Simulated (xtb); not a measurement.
# [CH8FSSi2]+ (SMILES C[S+]([SiH3])[SiH2]F): GFN1-xTB

Aim: the vertical ionisation energy of [CH8FSSi2]+ at GFN1-xTB, from 2 runs. 

Program for the calculation: xtb 6.7.1.

4 further runs of the same task are left out: 4 set aside as unsound or not needed.

## Step 1: Starting point

[CH8FSSi2]+: 13 atoms, total charge +1, spin state singlet. SMILES: `C[S+]([SiH3])[SiH2]F`. The shape is that of a GFN2-xTB optimisation. This is one conformer, not always the lowest.

Bond lengths: C1–S2 1.821 Å, S2–Si3 2.300 Å, S2–Si4 2.265 Å, Si4–F5 1.591 Å, C1–H6 1.085 Å, C1–H7 1.085 Å, C1–H8 1.085 Å, Si3–H9 1.455 Å, Si3–H10 1.451 Å, Si3–H11 1.460 Å, Si4–H12 1.447 Å, Si4–H13 1.441 Å. Some angles: C1–S2–Si3 102.0°, C1–S2–Si4 102.5°, Si3–S2–Si4 107.7°, S2–Si4–F5 99.0°, S2–C1–H6 108.0°, S2–C1–H7 107.5°, S2–C1–H8 110.8°, S2–Si3–H9 98.5°, S2–Si3–H10 99.5°, S2–Si3–H11 101.3°.

## Step 2: Energy and forces at GFN1-xTB

File struc.tmol:

```
$coord
     -2.681294603709     -1.721861752975      0.909430697476  c
     -0.483939963255      0.882388716633      1.385773961711  s
      3.343020000769     -1.173425437086      1.518810680884  si
     -0.706852056916      2.974674584557     -2.341597435546  si
      2.168366241702      3.821196299345     -2.577302975071  f
     -4.549251083379     -0.929745253316      0.614387757638  h
     -2.687474008137     -2.846607845091      2.624716203538  h
     -2.118420780228     -2.866790120102     -0.694927885070  h
      2.779806026586     -2.949257768181      3.541554627422  h
      4.985777818168      0.957996658879      2.043644317477  h
      3.452454040646     -2.271979925115     -1.009435003991  h
     -1.170930998602      1.028407854283     -4.204262682067  h
     -2.331241736383      5.095022885432     -1.810811161661  h
$end
```

The run is started by

```bash
xtb struc.tmol --gfn 1 --grad --chrg 1 --uhf 0 | tee xtb.out
```

Log:

```text
* xtb version 6.7.1
[...]
          :  # basis functions                  54          :
[...]
          :  # electrons                        32          :
[...]
          :  Hamiltonian                  GFN1-xTB          :
[...]
          :  net charge                          1          :
          :  unpaired electrons                  0          :
[...]
   *** convergence criteria satisfied after 12 iterations ***
[...]
         ::                     SUMMARY                     ::
         :::::::::::::::::::::::::::::::::::::::::::::::::::::
         :: total energy             -18.683376804732 Eh    ::
         :: gradient norm              0.037758645220 Eh/a0 ::
         :: HOMO-LUMO gap              5.628964479199 eV    ::
         ::.................................................::
         :: SCC energy               -18.805738545142 Eh    ::
         :: -> electrostatic           0.092552466055 Eh    ::
         :: repulsion energy           0.128016264777 Eh    ::
         :: dispersion energy         -0.005654524368 Eh    ::
         :: halogen bond corr.         0.000000000000 Eh    ::
         :: add. restraining           0.000000000000 Eh    ::
         :: total charge               1.000000000000 e     ::
         :::::::::::::::::::::::::::::::::::::::::::::::::::::
[...]
        16        2.0000           -0.6226779             -16.9439 (HOMO)
        17                         -0.4158172             -11.3150 (LUMO)
[...]
     #   Z sym  total        # sym  WBO       # sym  WBO       # sym  WBO
 ---------------------------------------------------------------------------
     1   6 c    3.939 --     8 h    0.985     6 h    0.982     7 h    0.982
                             2 s    0.894
     2  16 s    2.622 --     1 c    0.894     4 si   0.819     3 si   0.818
     3  14 si   3.719 --    11 h    0.916     9 h    0.915    10 h    0.913
                             2 s    0.818
     4  14 si   4.132 --     5 f    1.352    12 h    0.914    13 h    0.911
                             2 s    0.819
     5   9 f    1.402 --     4 si   1.352
     6   1 h    1.000 --     1 c    0.982
     7   1 h    1.001 --     1 c    0.982
     8   1 h    0.997 --     1 c    0.985
     9   1 h    0.993 --     3 si   0.915
    10   1 h    0.993 --     3 si   0.913
[...]
          | TOTAL ENERGY              -18.683376804732 Eh   |
          | GRADIENT NORM               0.037758645220 Eh/α |
          | HOMO-LUMO GAP               5.628964479199 eV   |
           -------------------------------------------------
[...]
```

Standard error:

```text
normal termination of xtb
```

It took 0.069 s on 1 thread of AMD EPYC 7R13 (Zen 3), shared host.

## Step 3: Doublet [CH8FSSi2]2+ at the same level

File input.xyz:

```xyz
13

C     -1.41888000    -0.91117000     0.48125000
S     -0.25609000     0.46694000     0.73332000
Si     1.76905000    -0.62095000     0.80372000
Si    -0.37405000     1.57413000    -1.23912000
F      1.14745000     2.02209000    -1.36385000
H     -2.40736000    -0.49200000     0.32512000
H     -1.42215000    -1.50636000     1.38894000
H     -1.12102000    -1.51704000    -0.36774000
H      1.47101000    -1.56068000     1.87411000
H      2.63836000     0.50695000     1.08145000
H      1.82696000    -1.20228000    -0.53417000
H     -0.61963000     0.54421000    -2.22480000
H     -1.23364000     2.69617000    -0.95824000
```

The run is started by

```bash
xtb input.xyz --grad --gfn1 -c 2 -u 1 > input.out
```

Log, cut to the lines that bear on the results:

```text
* xtb version 6.7.1
[...]
[WARNING] Please study the warnings concerning your input carefully
-1- prog_main_parseArguments: The use of '--gfn1' is discouraged, please use '--gfn 1' next time
########################################################################
[...]
          :  # basis functions                  54          :
[...]
          :  # electrons                        31          :
[...]
          :  Hamiltonian                  GFN1-xTB          :
[...]
          :  net charge                          2          :
          :  unpaired electrons                  1          :
[...]
   *** convergence criteria satisfied after 18 iterations ***
[...]
         ::                     SUMMARY                     ::
         :::::::::::::::::::::::::::::::::::::::::::::::::::::
         :: total energy             -17.966212862740 Eh    ::
         :: gradient norm              0.042077230994 Eh/a0 ::
         :: HOMO-LUMO gap              5.606258722478 eV    ::
         ::.................................................::
         :: SCC energy               -18.088574603154 Eh    ::
         :: -> electrostatic           0.331980967687 Eh    ::
         :: repulsion energy           0.128016264781 Eh    ::
         :: dispersion energy         -0.005654524368 Eh    ::
         :: halogen bond corr.         0.000000000000 Eh    ::
         :: add. restraining           0.000000000000 Eh    ::
         :: total charge               2.000000000000 e     ::
         :::::::::::::::::::::::::::::::::::::::::::::::::::::
[...]
        16        1.2635           -0.8081596             -21.9911 (HOMO)
        17                         -0.6021334             -16.3849 (LUMO)
[...]
          | TOTAL ENERGY              -17.966212862740 Eh   |
          | GRADIENT NORM               0.042077230994 Eh/α |
          | HOMO-LUMO GAP               5.606258722478 eV   |
           -------------------------------------------------
[...]
```

Standard error:

```text
normal termination of xtb
```

Run time: 0.11 s. Hardware: 1 thread of AMD EPYC 7R13 (Zen 3), shared host.

## Step 4: Results

At GFN1-xTB:

| quantity | value |
| --- | --- |
| singlet [CH8FSSi2]+: total energy | -18.68338 Eh |
| singlet [CH8FSSi2]+: HOMO energy | -16.94 eV |
| singlet [CH8FSSi2]+: LUMO energy | -11.31 eV |
| singlet [CH8FSSi2]+: HOMO–LUMO gap | 5.63 eV |
| singlet [CH8FSSi2]+: dispersion energy | -14.85 kJ/mol |
| singlet [CH8FSSi2]+: largest force on an atom | 1.165 eV/Å |
| doublet [CH8FSSi2]2+: total energy | -17.96621 Eh |
| doublet [CH8FSSi2]2+: HOMO energy (partly filled) | -21.99 eV |
| doublet [CH8FSSi2]2+: LUMO energy | -16.38 eV |
| doublet [CH8FSSi2]2+: dispersion energy | -14.85 kJ/mol |
| doublet [CH8FSSi2]2+: largest force on an atom | 1.271 eV/Å |
| vertical ionisation energy (to the doublet dication) | 19.515 eV |

What this shows: The vertical ionisation energy comes to 19.52 eV (450 kcal/mol). The largest force (singlet [CH8FSSi2]+) is 1.17 eV/Å: the shape isn't a stationary point for this species at this level. No empirical shift is applied, and without it xTB methods put this difference several eV too high. Mulliken charges (doublet [CH8FSSi2]2+) run from -0.14 on F5 to +0.67 on Si4.
